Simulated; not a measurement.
# 4 H2O + 1 CH3OH in a periodic box: molecular dynamics, part 3 of 3

The plan is to see how the packed molecules move, order and perhaps react. The start is relaxed first. Runs: 300 steps of 0.5 fs under a Langevin thermostat at 300 K; 400 steps of 0.5 fs under a Langevin thermostat at 300 K. The molecules were packed at random to 1.027 g/cm³.

DFT PBE+D3(BJ), plane waves, PAW, scalar-relativistic, no spin polarisation. The steps go on from the part before.

## Step 10: The trajectory

One step in 16; energies are changes from step 0; msd is the mean square displacement from the start, the centre of mass held:

| time (fs) | T (K) | potential energy change (meV/atom) | msd H (Å²) | msd O (Å²) | msd C (Å²) |
| --- | --- | --- | --- | --- | --- |
| 0.0 | 283 | 0.0 | 0.000 | 0.000 | 0.000 |
| 8.0 | 263 | 3.2 | 0.009 | 0.001 | 0.002 |
| 16.0 | 281 | 9.6 | 0.026 | 0.006 | 0.003 |
| 24.0 | 332 | 9.7 | 0.047 | 0.014 | 0.003 |
| 32.0 | 261 | 13.0 | 0.058 | 0.020 | 0.008 |
| 40.0 | 292 | 16.6 | 0.061 | 0.020 | 0.010 |
| 48.0 | 228 | 32.3 | 0.081 | 0.015 | 0.025 |
| 56.0 | 261 | 18.7 | 0.078 | 0.016 | 0.023 |
| 64.0 | 285 | 20.6 | 0.074 | 0.019 | 0.019 |
| 72.0 | 405 | 5.4 | 0.056 | 0.021 | 0.018 |
| 80.0 | 373 | 4.4 | 0.049 | 0.025 | 0.017 |
| 88.0 | 219 | 14.7 | 0.065 | 0.027 | 0.020 |
| 96.0 | 242 | 14.0 | 0.073 | 0.034 | 0.032 |
| 104.0 | 247 | 14.6 | 0.096 | 0.033 | 0.025 |
| 112.0 | 328 | 7.4 | 0.086 | 0.033 | 0.016 |
| 120.0 | 263 | 14.9 | 0.093 | 0.035 | 0.019 |
| 128.0 | 262 | 13.4 | 0.103 | 0.037 | 0.024 |
| 136.0 | 290 | 12.3 | 0.100 | 0.042 | 0.017 |
| 144.0 | 261 | 14.5 | 0.096 | 0.040 | 0.020 |
| 152.0 | 299 | 10.6 | 0.084 | 0.038 | 0.036 |
| 160.0 | 252 | 9.0 | 0.079 | 0.036 | 0.044 |
| 168.0 | 202 | 19.8 | 0.087 | 0.041 | 0.030 |
| 176.0 | 311 | 18.8 | 0.083 | 0.048 | 0.047 |
| 184.0 | 359 | 30.3 | 0.095 | 0.048 | 0.073 |
| 192.0 | 269 | 13.4 | 0.100 | 0.048 | 0.093 |
| 200.0 | 268 | 10.9 | 0.112 | 0.045 | 0.102 |

time (fs), T (K) and a bar:
```
      0.0        283 #############
      8.5        274 ############
     17.5        335 #####################
     26.0        236 ######
     35.0        293 ##############
     43.5        320 ##################
     52.0        336 #####################
     61.0        245 ########
     69.5        400 ##############################
     78.5        279 ############
     87.0        313 #################
     95.5        267 ###########
    104.5        225 #####
    113.0        357 ########################
    121.5        232 ######
    130.5        297 ###############
    139.0        277 ############
    148.0        331 ####################
    156.5        193 
    165.0        248 ########
    174.0        251 ########
    182.5        329 ####################
    191.5        266 ###########
    200.0        268 ###########
```

Pair distribution over the second half of the run:

| r (Å) | g H–H | g O–H | g O–O |
| --- | --- | --- | --- |
| 0.68 | 0.00 | 0.00 | 0.00 |
| 0.84 | 0.00 | 1.08 | 0.00 |
| 1.00 | 0.00 | 11.44 | 0.00 |
| 1.16 | 0.00 | 0.27 | 0.00 |
| 1.32 | 0.08 | 0.00 | 0.00 |
| 1.48 | 1.18 | 0.28 | 0.00 |
| 1.64 | 1.14 | 1.27 | 0.00 |
| 1.80 | 1.04 | 0.74 | 0.00 |
| 1.96 | 1.00 | 0.59 | 0.00 |
| 2.12 | 1.38 | 1.02 | 0.00 |
| 2.28 | 1.44 | 0.49 | 0.00 |
| 2.44 | 1.16 | 0.42 | 0.41 |
| 2.60 | 0.75 | 0.62 | 3.38 |

First peaks of g(r) (not always the tallest), and, where a minimum follows, the mean number of second-named atoms round a first-named one up to the next minimum:

| pair | peak (Å) | height | minimum (Å) | neighbours |
| --- | --- | --- | --- | --- |
| H–H | 1.56 | 1.5 | - | - |
| O–H | 1.00 | 11.4 | 1.24 | 1.8 |

## Step 11: Snapshots as a file

Extended XYZ, with forces in eV/Å:

```xyz
18
Lattice="5.521 0.000 0.000 0.000 5.521 0.000 0.000 0.000 5.521" Properties=species:S:1:pos:R:3:forces:R:3 pbc="T T T" time_fs=33.5 T=279 dE=0.2771
O     4.541    4.925    5.061    0.053   -0.774   -1.078
H     4.790    5.587    5.716    0.238    0.676    0.601
H     4.996    5.123    4.202   -0.278   -0.037    0.857
O    -0.431    1.058    1.776    1.455    1.296   -2.492
H    -1.184    1.593    2.050   -0.628    0.414   -0.055
H     0.003    1.665    1.013   -0.930   -1.402    2.058
O     2.816    3.252    1.574   -0.437   -0.943    0.452
H     3.226    3.805    0.914    0.660    0.739   -0.707
H     1.990    2.972    1.078    0.211    0.196   -0.027
O     0.837    2.906    5.337   -0.723    0.542   -0.479
H     1.239    3.403    4.525   -0.236   -0.362    1.250
H     0.054    3.531    5.474    0.549   -0.338   -0.132
C     2.104    0.497    3.260    0.285   -1.563    1.122
O     1.848   -0.924    3.628   -0.601    1.161    0.491
H     1.431    1.066    3.925    0.392    0.077   -0.429
H     2.275   -1.492    2.966    0.515   -0.185   -1.007
H     3.177    0.673    3.504   -0.659    0.201   -0.228
H     1.840    0.607    2.212    0.133    0.303   -0.196
18
Lattice="5.521 0.000 0.000 0.000 5.521 0.000 0.000 0.000 5.521" Properties=species:S:1:pos:R:3:forces:R:3 pbc="T T T" time_fs=66.5 T=231 dE=0.2845
O     4.717    4.878    5.059   -0.465    0.286    0.742
H     4.745    5.595    5.766    0.420   -0.296   -0.398
H     5.359    5.113    4.372    0.137    0.237   -0.286
O    -0.332    1.034    1.640   -1.630   -1.502    1.024
H    -1.114    1.508    1.981    0.032    0.137   -0.205
H     0.166    1.687    1.189    1.119    1.605   -1.168
O     2.917    3.276    1.594    0.974    1.328   -0.794
H     3.250    4.042    1.005   -0.514   -1.615    0.882
H     2.133    2.930    1.099   -0.150    0.260   -0.283
O     0.870    2.889    5.331    0.593    1.061    0.009
H     1.500    3.495    4.822   -0.284   -0.825    0.116
H     0.189    3.632    5.435   -0.329   -0.659    0.176
C     2.174    0.574    3.235   -1.107    0.106   -1.119
O     1.834   -0.833    3.570    0.364    1.478   -0.336
H     1.399    1.214    3.767    1.270   -0.569   -0.285
H     2.305   -1.414    2.903   -0.143    0.124   -0.022
H     3.239    0.836    3.448   -0.758   -0.362    0.363
H     1.964    0.813    2.105    0.471   -0.794    1.584
18
Lattice="5.521 0.000 0.000 0.000 5.521 0.000 0.000 0.000 5.521" Properties=species:S:1:pos:R:3:forces:R:3 pbc="T T T" time_fs=100.0 T=338 dE=0.0777
O     4.858    4.936    5.011   -1.018   -0.505    0.655
H     5.125    5.422    5.837    0.095    0.370   -0.124
H     5.613    4.923    4.413    0.624    0.403   -0.593
O    -0.254    1.071    1.599   -0.683   -0.332    0.201
H    -1.125    1.517    1.496    0.263    0.047    0.172
H     0.367    1.673    1.154    0.131    0.211   -0.237
O     3.073    3.362    1.516    0.805    0.417   -0.787
H     3.586    3.786    0.763   -0.454   -0.234    0.954
H     2.189    3.248    1.097   -0.235   -0.187   -0.144
O     0.923    2.888    5.493   -0.021    0.799   -1.074
H     1.416    3.410    4.788    0.057   -0.544    0.719
H     0.072    3.421    5.387    0.245   -0.242    0.469
C     2.275    0.653    3.279   -0.280   -1.750   -1.077
O     1.841   -0.735    3.636   -0.163    1.434    0.505
H     1.583    1.342    3.724   -0.466    0.296    0.298
H     2.271   -1.334    3.005    0.554   -0.129   -0.674
H     3.290    0.848    3.538    0.927   -0.126    0.857
H     2.265    0.722    2.183   -0.381    0.071   -0.120
18
Lattice="5.521 0.000 0.000 0.000 5.521 0.000 0.000 0.000 5.521" Properties=species:S:1:pos:R:3:forces:R:3 pbc="T T T" time_fs=133.5 T=295 dE=0.1920
O     4.956    4.916    5.055   -1.888    0.104    2.832
H     5.085    5.633    5.768   -0.153   -0.574   -0.399
H     5.427    5.211    4.314    1.417    0.577   -2.202
O    -0.154    1.013    1.614    0.942    0.892   -0.397
H    -0.782    1.740    1.783   -0.328   -0.058   -0.099
H     0.629    1.541    1.236   -1.203   -0.697    0.300
O     3.084    3.391    1.526   -0.394    0.137   -0.129
H     3.319    4.098    0.872   -0.048   -0.535    0.373
H     2.168    3.078    1.216    0.799    0.471   -0.080
O     0.946    2.974    5.589    0.674   -0.844    0.162
H     1.639    3.376    5.015   -0.764    0.129    0.009
H     0.153    3.595    5.548    0.493    0.407   -0.439
C     2.352    0.586    3.106    0.093    0.803   -0.642
O     1.891   -0.666    3.589    0.308   -0.557   -0.838
H     1.707    1.410    3.466   -0.125   -0.371   -0.047
H     2.262   -1.330    2.905   -0.191    0.618    0.755
H     3.355    0.850    3.415    0.605   -0.349    0.475
H     2.392    0.625    1.985   -0.238   -0.152    0.366
18
Lattice="5.521 0.000 0.000 0.000 5.521 0.000 0.000 0.000 5.521" Properties=species:S:1:pos:R:3:forces:R:3 pbc="T T T" time_fs=166.5 T=213 dE=0.2975
O     4.912    5.022    5.164    0.901    0.614   -1.758
H     5.198    5.666    5.894   -0.214   -0.346   -0.180
H     5.312    5.397    4.281   -0.818   -1.026    2.026
O    -0.055    1.038    1.651   -0.100   -0.084    0.056
H    -0.879    1.544    1.700   -0.430    0.202    0.137
H     0.501    1.615    1.092    0.318    0.409   -0.101
O     2.995    3.418    1.610    1.048    0.754   -1.189
H     3.553    3.957    0.962   -0.504   -0.560    0.995
H     2.153    3.351    1.075   -0.111   -0.374    0.078
O     0.968    2.934    5.540   -2.268    0.385    1.584
H     1.471    3.201    4.814    2.043    0.403   -2.376
H     0.271    3.703    5.413    0.133   -0.437    0.528
C     2.473    0.568    3.032    2.916   -0.110   -0.731
O     1.907   -0.631    3.508    0.105   -0.595   -0.851
H     2.105    1.457    3.523   -0.769    0.231    0.135
H     2.357   -1.341    2.882   -0.594    0.936    0.712
H     3.585    0.579    3.265   -0.722   -0.120    0.253
H     2.551    0.708    1.904   -0.933   -0.282    0.684
18
Lattice="5.521 0.000 0.000 0.000 5.521 0.000 0.000 0.000 5.521" Properties=species:S:1:pos:R:3:forces:R:3 pbc="T T T" time_fs=200.0 T=268 dE=0.1968
O     4.907    4.952    5.288   -0.212    1.125    0.589
H     5.125    5.694    5.973   -0.110   -0.805    0.178
H     5.251    5.392    4.497    0.096   -0.336   -0.674
O    -0.005    1.117    1.701   -0.907    1.455   -0.396
H    -0.828    1.667    1.824    0.207   -0.613    0.128
H     0.486    1.825    1.191    0.294   -0.567   -0.059
O     3.209    3.312    1.615    0.583    0.565   -0.153
H     3.731    4.002    1.118   -0.628   -0.687    0.316
H     2.327    3.277    1.152    0.222    0.057   -0.069
O     0.990    3.038    5.653    1.211    0.406   -1.993
H     1.600    3.217    4.851   -1.164   -0.540    1.695
H     0.264    3.744    5.463    0.320    0.064    0.405
C     2.560    0.555    2.944    1.804   -0.617    1.859
O     1.798   -0.530    3.509    0.203    1.166   -0.345
H     2.269    1.481    3.383   -0.932    0.835    0.701
H     2.218   -1.330    3.150    0.318   -0.399   -0.567
H     3.649    0.512    3.238   -0.676   -0.532    0.000
H     2.584    0.752    1.900   -0.629   -0.577   -1.613
```

On run 2: Against a set 300 K the second half averages 283 K with a spread of 41 K (in equilibrium 18 atoms would scatter by about 58 K, over a far longer run). Over the second half H atoms stand 0.3 Å (root mean square) from where they began, and the farthest move is 0.6 Å.

## Step 12: What came out

This closing draws on all 3 parts.

```
                                    quantity                                    value
                     relaxation of the start                 14 moves, 4.413 eV lower
                               run 1: length                      300 steps of 0.5 fs
     run 1: temperature, first and last step                            283 and 322 K
             run 1: temperature, second half            mean 277 K, from 198 to 379 K
        run 1: potential energy, second half  +33 meV/atom from this run's first step
run 1: mean square displacement, second half             H 0.147, O 0.129, C 0.031 Å²
                               run 2: length                      400 steps of 0.5 fs
     run 2: temperature, first and last step                            283 and 268 K
             run 2: temperature, second half            mean 283 K, from 193 to 377 K
        run 2: potential energy, second half  +14 meV/atom from this run's first step
run 2: mean square displacement, second half             H 0.092, O 0.040, C 0.040 Å²
```

**Reading.** Mean temperatures of the second halves: 277 K, 283 K. In the last run: over the second half H atoms stand 0.3 Å (root mean square) from where they began, and the farthest move is 0.6 Å. A run of 200 fs with 18 atoms shows the motion but fixes no equilibrium value. The nuclei move classically, without zero-point motion, which matters most for hydrogen. The settings are cheap ones for dynamics (low accuracy level or one k-point).

Wall-clock times with 18 atoms in the input: PBE-D3(BJ) relaxation, 29 s; PBE-D3(BJ) dynamics run (2 runs), 5.9 to 8.3 min each. They ran on one thread of Arm Neoverse N1. Launch command: `dft run input.yaml --threads 1 --pin off --max-ram 3072MiB --backend cpu --events-out ev --progress --plain --runs-dir out`. Each time covers all that its run computed. The hosts were shared with other jobs. The program was a development build.
